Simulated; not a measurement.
# LuAl2Ge2: a Lu atom hops into a vacancy

Aim: the barrier for Lu12 to jump 4.11 Å into the empty Lu site beside it, in a 2×2×1 supercell of LuAl2Ge2 with one Lu atom removed. The band relaxes its own ends first.

Program: an electronic-structure code. Level of theory: DFT PBE, plane waves, PAW, scalar-relativistic, no spin polarisation. These are calculated values, not measurements.

## Step 1: Starting point

The cell holds 19 atoms (Al8Ge8Lu3): a = 8.301 Å, b = 8.301 Å, c = 6.600 Å, α = 90.00°, β = 90.00°, γ = 120.00°.

The empty site lies at (8.27, 0.02, 0.01) Å, and Lu12 starts at (4.15, -0.03, 0.02) Å. All atoms were shaken by about 0.02 Å to break the symmetry.

Its coordinates follow in the input file.

## Step 2: Nudged elastic band

crystal.atoms is the first end and neb.final_atoms the second, which differs in Lu12 alone.

Contents of input.yaml:

```yaml
crystal:
  lattice:
    - [8.3007091, 1.79e-06, 0.0]
    - [-4.150352, 7.18862642, 0.0]
    - [0.0, 0.0, 6.599659]
  atoms:
    - { symbol: Al, position: [0.16871238, 0.33592405, 0.64007823] }
    - { symbol: Al, position: [0.33464381, 0.17000264, 0.35838561] }
    - { symbol: Ge, position: [0.16600025, 0.33475327, 0.25454673] }
    - { symbol: Ge, position: [0.33565638, 0.16794247, 0.7503008] }
    - { symbol: Al, position: [0.17183426, 0.83595012, 0.64217874] }
    - { symbol: Al, position: [0.32827482, 0.65839018, 0.3647536] }
    - { symbol: Lu, position: [0.00256574, 0.50121353, -0.00408917] }
    - { symbol: Ge, position: [0.16280181, 0.83284343, 0.25296199] }
    - { symbol: Ge, position: [0.33040379, 0.66779026, 0.75421911] }
    - { symbol: Al, position: [0.67059071, 0.33490936, 0.64267112] }
    - { symbol: Al, position: [0.83808258, 0.16905544, 0.35446019] }
    - { symbol: Lu, position: [0.4985691, -0.00377497, 0.00234675] }
    - { symbol: Ge, position: [0.66629759, 0.33024404, 0.25070057] }
    - { symbol: Ge, position: [0.83592653, 0.16881213, 0.75180868] }
    - { symbol: Al, position: [0.66570261, 0.83624896, 0.64761679] }
    - { symbol: Al, position: [0.83536723, 0.66827963, 0.36085883] }
    - { symbol: Lu, position: [0.49972215, 0.50058028, 0.00123024] }
    - { symbol: Ge, position: [0.67041363, 0.83362517, 0.25489179] }
    - { symbol: Ge, position: [0.83534613, 0.66284147, 0.75217006] }
kpoints:
  mp_grid: { grid: [2, 2, 2] }
magnetization:
  spin_polarized: false
scf:
  occupations: { method: cold, width: 0.15 }
hamiltonian:
  pseudopotentials: { kind: paw }
  xc: pbe
basis:
  ecutwfc: 420
neb:
  images: 3
  relax_end_points: true
  climbing: true
  f_tol: 0.05
  max_iterations: 40
  order_check: false
  final_atoms:
    - { symbol: Al, position: [0.16871238, 0.33592405, 0.64007823] }
    - { symbol: Al, position: [0.33464381, 0.17000264, 0.35838561] }
    - { symbol: Ge, position: [0.16600025, 0.33475327, 0.25454673] }
    - { symbol: Ge, position: [0.33565638, 0.16794247, 0.7503008] }
    - { symbol: Al, position: [0.17183426, 0.83595012, 0.64217874] }
    - { symbol: Al, position: [0.32827482, 0.65839018, 0.3647536] }
    - { symbol: Lu, position: [0.00256574, 0.50121353, -0.00408917] }
    - { symbol: Ge, position: [0.16280181, 0.83284343, 0.25296199] }
    - { symbol: Ge, position: [0.33040379, 0.66779026, 0.75421911] }
    - { symbol: Al, position: [0.67059071, 0.33490936, 0.64267112] }
    - { symbol: Al, position: [0.83808258, 0.16905544, 0.35446019] }
    - { symbol: Lu, position: [0.99734334, 0.00258455, 0.00185445] }
    - { symbol: Ge, position: [0.66629759, 0.33024404, 0.25070057] }
    - { symbol: Ge, position: [0.83592653, 0.16881213, 0.75180868] }
    - { symbol: Al, position: [0.66570261, 0.83624896, 0.64761679] }
    - { symbol: Al, position: [0.83536723, 0.66827963, 0.36085883] }
    - { symbol: Lu, position: [0.49972215, 0.50058028, 0.00123024] }
    - { symbol: Ge, position: [0.67041363, 0.83362517, 0.25489179] }
    - { symbol: Ge, position: [0.83534613, 0.66284147, 0.75217006] }
```

The run is started by

```bash
> dft run input.yaml --threads 4 --pin off --max-ram 8192MiB --backend cpu --events-out ev --progress --plain --runs-dir out
```

What it wrote (excerpt; [...] marks lines left out):

```text
Warning: neb: disabling space-group detection — the band's intermediate images generally break the endpoint symmetry, so no spatial operation reduces the k-mesh or symmetrises the density, except that a semilocal band can use its path's symmetry ahead of convergence; time reversal is [...]
Warning: RAYON_NUM_THREADS=4 ignored (pool sized by the plan → 4); use --threads N
[...]
Pseudopotentials: kind: paw
Pseudopotential: Al, paw, valence charge 3, recommended cutoff 420 eV (normal), Al.paw
Pseudopotential: Ge, paw, valence charge 14, recommended cutoff 420 eV (normal), Ge.paw
Pseudopotential: Lu, paw, valence charge 25, recommended cutoff 420 eV (normal), Lu.paw
Functional definition: PBE
[...]
parallel-image band execution: 3 concurrent image workers
NEB image 0
Crystal: 19 atoms, lattice volume = 393.806 Å³
Basis set: ecut = 420 eV, 7691 PW (Γ), exchange–correlation on 120×120×90 points (8 copies of the dense FFT grid, shifted against one another)
Bands: 127, of which v1, the nominal top of the filled ones, is band 106 counted from 1 (105 counted from 0)
Symmetry: 1 space group operations
k-points: 8
[...]
SCF iter   1: F=—  HF=-82861.812431 eV  |F-HF|=—  |Δ(HF+E_count)|=         —  Δρ=1.66e-3  dr2=2.83e-2  ethr=1.77e-3  ⟨swp⟩=8.5  Hψ=4743  notcnv=0
[...]
NSCF: frozen V_eff on 8 k-points
NEB image 4
[...]
NSCF: frozen V_eff on 8 k-points
NEB end point (image 0): max|allowed force component| = 7.287e-1 eV/Å (the criterion of neb.relax_end_points is 1.000e-2)
NEB end point (image 4): max|allowed force component| = 8.745e-1 eV/Å (the criterion of neb.relax_end_points is 1.000e-2)
NEB image 0, for its relaxation
[...]
NEB image 0, for its relaxation
[...]
SCF iter   7: F=—  HF=-82861.979863 eV  |F-HF|=—  |Δ(HF+E_count)|=   2.41e-4  S|Δr|=    0.00e0  Δρ=5.08e-5  dr2=1.28e-5  ethr=2.32e-8  ⟨swp⟩=3.0  Hψ=2051  notcnv=0  defer=104
```

## Step 3: The output, continued

The log, continued (excerpt; [...] marks lines left out):

```text
SCF iter   8: F=—  HF=-82861.979863 eV  |F-HF|=—  |Δ(HF+E_count)|=   7.00e-8  S|Δr|=    0.00e0  Δρ=1.75e-5  dr2=2.01e-6  ethr=6.05e-9  ⟨swp⟩=2.0  Hψ=1795  notcnv=0  defer=104
[...]
NEB image 0, for its relaxation
[...]
NEB image 0, for its relaxation
[...]
NEB image 0
[...]
NSCF: frozen V_eff on 8 k-points
NEB end point (image 0): relaxed in 29 SCF iterations, 0.214564 eV lower, largest move of an atom 0.080 Å; not tested for a saddle point
NEB image 4, for its relaxation
[...]
NEB image 4, for its relaxation
[...]
NEB image 4, for its relaxation
[...]
NEB image 4, for its relaxation
[...]
NEB image 4
[...]
SCF iter   3: F=-82862.021344 eV  HF=-82862.021344 eV  |F-HF|=1.57e-9  |Δ(HF+E_count)|=   4.76e-9  S|Δr|=    0.00e0  Δρ=9.78e-7  dr2=4.70e-9  ethr=1.36e-11  ⟨swp⟩=3.2  Hψ=4237  notcnv=0
[...]
NSCF: frozen V_eff on 8 k-points
NEB end point (image 4): relaxed in 29 SCF iterations, 0.232500 eV lower, largest move of an atom 0.101 Å; not tested for a saddle point
```

## Step 4: The output, continued

Output, continued (excerpt; [...] marks lines left out):

```text
NEB image 1
SCF iter   1: F=—  HF=-82857.908480 eV  |F-HF|=—  |Δ(HF+E_count)|=         —  Δρ=2.50e-3  dr2=9.25e-2  ethr=1.77e-3  ⟨swp⟩=8.2  Hψ=4865  notcnv=0
[...]
NEB image 2
[...]
NEB image 3
[...]
SCF iter  10: F=-82857.886168 eV  HF=-82857.886168 eV  |F-HF|=2.65e-9  |Δ(HF+E_count)|=   3.12e-8  S|Δr|=    0.00e0  Δρ=1.56e-6  dr2=1.33e-8  ethr=4.74e-11  ⟨swp⟩=6.0  Hψ=5104  notcnv=0
[...]
NEB iter   1: max|band force component| = 1.297e1 eV/Å  barrier→ = 11.1780 eV  barrier← = 11.1780 eV  Δτ_max = 0.2000 Å  (54 SCF iters)
[...]
NEB iter   6: max|band force component| = 1.189e-1 eV/Å  barrier→ = 3.7723 eV  barrier← = 3.7723 eV  CI = image 2  Δτ_max = 0.0146 Å  (25 SCF iters)
NEB iter   7: max|band force component| = 2.817e-2 eV/Å  barrier→ = 3.7683 eV  barrier← = 3.7683 eV  CI = image 2  Δτ_max = 0.0000 Å  (22 SCF iters)
SCF converged after 8 iterations
[...]
    - { symbol: Ge, position: [0.3502887759722291, 0.6921483799286077, 0.7879976467950479] }
    - { symbol: Al, position: [0.656977711084322, 0.3564811093784515, 0.6294399994495714] }
    - { symbol: Al, position: [0.8309078369564972, 0.16057159723058903, 0.36929535187449714] }
    - { symbol: Lu, position: [0.7508618613649447, 0.00047753814293673917, 0.0018085247018517973] }
    - { symbol: Ge, position: [0.6585673013877453, 0.3087220104957725, 0.2152150922340984] }
    - { symbol: Ge, position: [0.8714702896776754, 0.2416876210265929, 0.7100514109013757] }
    - { symbol: Al, position: [0.6709475040322792, 0.8406324989857976, 0.6341307193964898] }
    - { symbol: Al, position: [0.8447307120518743, 0.6443924690776102, 0.37385002383045796] }
    - { symbol: Lu, position: [0.49340746745591, 0.4855642549732469, -0.004015649130359082] }
    - { symbol: Ge, position: [0.6301806653091648, 0.7591244328581973, 0.2934591900613282] }
    - { symbol: Ge, position: [0.8431183578470658, 0.6921523766353475, 0.7880016338337396] }
```

Wall time 4.2 min (4 threads of Intel Xeon Platinum 8488C (Sapphire Rapids), shared host); peak memory 2.3 GiB.

## Step 5: The band, image by image

Images 0 and 4 are the ends. Energies count from image 0; the path length is the program's own measure over all atoms.

| image | path (Å) | energy (eV) | Lu12 x y z (Å) | band force (eV/Å) |
| --- | --- | --- | --- | --- |
| 0 | 0.000 | 0.0000 | 4.16 0.00 0.01 | - |
| 1 | 1.201 | 1.7510 | 5.08 0.00 0.01 | 0.012 |
| 2* | 2.402 | 3.7683 | 6.23 0.00 0.01 | 0.028 |
| 3 | 3.603 | 1.7510 | 7.38 0.00 0.01 | 0.011 |
| 4 | 4.804 | 0.0000 | 8.30 0.00 0.01 | - |

The star marks the climbing image.

image, energy (eV) and a bar:
```
        0      0.000 
        1      1.751 ##############
        2      3.768 ##############################
        3      1.751 ##############
        4      0.000
```

How the highest energy settled:

| iteration | highest image above image 0 (eV) | largest band force (eV/Å) |
| --- | --- | --- |
| 1 | 11.1781 | 12.974 |
| 2 | 6.2762 | 5.908 |
| 3 | 4.4045 | 1.884 |
| 4 | 3.9036 | 0.752 |
| 5 | 3.7993 | 0.577 |
| 6 | 3.7723 | 0.119 |
| 7 | 3.7683 | 0.028 |

Positions of all images (Å):

```xyz
19
Lattice="8.301 0.000 0.000 -4.150 7.189 0.000 0.000 0.000 6.600" Properties=species:S:1:pos:R:3 pbc="T T T" image=0 dE=0.0000
Al    0.006    2.401    4.234
Al    2.084    1.202    2.388
Ge    0.006    2.370    1.611
Ge    2.056    1.186    5.012
Al   -2.066    5.991    4.234
Al    0.006    4.795    2.432
Lu   -2.069    3.596    0.011
Ge   -2.094    6.007    1.610
Ge    0.006    4.795    5.042
Al    4.156    2.398    4.190
Al    6.230    1.202    2.387
Lu    4.157    0.002    0.011
Ge    4.157    2.398    1.581
Ge    6.256    1.186    5.011
Al    2.079    5.991    4.234
Al    4.157    4.792    2.388
Lu    2.082    3.596    0.011
Ge    2.106    6.007    1.611
Ge    4.157    4.823    5.011
19
Lattice="8.301 0.000 0.000 -4.150 7.189 0.000 0.000 0.000 6.600" Properties=species:S:1:pos:R:3 pbc="T T T" image=1 dE=1.7510
Al    0.158    2.534    4.162
Al    2.054    1.199    2.416
Ge   -0.008    2.267    1.479
Ge    2.082    1.149    5.067
Al   -2.096    5.995    4.206
Al   -0.124    4.692    2.454
Lu   -2.082    3.672    0.043
Ge   -2.069    6.045    1.555
Ge    0.001    4.916    5.111
Al    4.027    2.502    4.168
Al    6.262    1.126    2.371
Lu    5.081    0.003    0.011
Ge    4.151    2.278    1.511
Ge    6.289    1.531    4.765
Al    2.112    6.069    4.251
Al    4.309    4.660    2.459
Lu    2.068    3.522   -0.020
Ge    2.139    5.663    1.857
Ge    4.143    4.926    5.142
19
Lattice="8.301 0.000 0.000 -4.150 7.189 0.000 0.000 0.000 6.600" Properties=species:S:1:pos:R:3 pbc="T T T" image=2 dE=3.7683
Al    0.187    2.563    4.154
Al    2.080    1.199    2.404
Ge   -0.025    2.219    1.420
Ge    2.080    1.157    5.055
Al   -2.070    5.996    4.218
Al   -0.177    4.632    2.467
Lu   -2.070    3.705    0.049
Ge   -2.070    6.039    1.566
Ge    0.035    4.976    5.201
Al    3.974    2.563    4.154
Al    6.231    1.154    2.437
Lu    6.231    0.003    0.012
Ge    4.185    2.219    1.420
Ge    6.231    1.737    4.686
Al    2.080    6.043    4.185
Al    4.337    4.632    2.467
Lu    2.080    3.491   -0.027
Ge    2.080    5.457    1.937
Ge    4.126    4.976    5.201
19
Lattice="8.301 0.000 0.000 -4.150 7.189 0.000 0.000 0.000 6.600" Properties=species:S:1:pos:R:3 pbc="T T T" image=3 dE=1.7510
Al    0.134    2.503    4.168
Al    2.107    1.200    2.415
Ge    0.009    2.279    1.511
Ge    2.079    1.150    5.067
Al   -2.044    5.997    4.206
Al   -0.148    4.661    2.459
Lu   -2.058    3.674    0.043
Ge   -2.071    6.046    1.555
Ge    0.018    4.928    5.142
Al    4.003    2.535    4.162
Al    6.199    1.127    2.371
Lu    7.381    0.004    0.011
Ge    4.168    2.269    1.479
Ge    6.172    1.532    4.765
Al    2.049    6.070    4.251
Al    4.284    4.693    2.454
Lu    2.092    3.523   -0.020
Ge    2.022    5.664    1.857
Ge    4.160    4.917    5.111
19
Lattice="8.301 0.000 0.000 -4.150 7.189 0.000 0.000 0.000 6.600" Properties=species:S:1:pos:R:3 pbc="T T T" image=4 dE=0.0000
Al    0.005    2.400    4.190
Al    2.077    1.204    2.388
Ge    0.004    2.401    1.580
Ge    2.105    1.188    5.012
Al   -2.073    5.994    4.234
Al    0.004    4.794    2.387
Lu   -2.071    3.599    0.011
Ge   -2.046    6.009    1.610
Ge    0.004    4.825    5.011
Al    4.155    2.404    4.234
Al    6.233    1.204    2.387
Lu    8.305    0.005    0.011
Ge    4.155    2.371    1.610
Ge    6.205    1.189    5.011
Al    2.081    5.994    4.234
Al    4.154    4.797    2.432
Lu    2.079    3.599    0.011
Ge    2.054    6.009    1.610
Ge    4.154    4.797    5.041
```

## Step 6: What came out

| quantity | value |
| --- | --- |
| relaxation of the ends | 0.215 eV lower, moves up to 0.08 Å; 0.233 eV lower, moves up to 0.10 Å |
| barrier forwards | 3.77 eV |
| barrier backwards | 3.77 eV |
| second end relative to first | 0.000 eV |
| highest image | 2 of 0 to 4, climbing |
| band iterations | 7 |

**Reading.** Along this path the system climbs 3.77 eV from the first end (146 kT at 300 K), which at an assumed attempt frequency of 10^13 s⁻¹ means a rate near 10^-50 s⁻¹. The ends differ by 1 meV at most. The input switches the test of curvatures off, so the top was not shown to be a first-order saddle. In 19 atoms the vacancy feels its images, and neither cell size nor mesh was tested. The k-mesh is coarse for this cell.
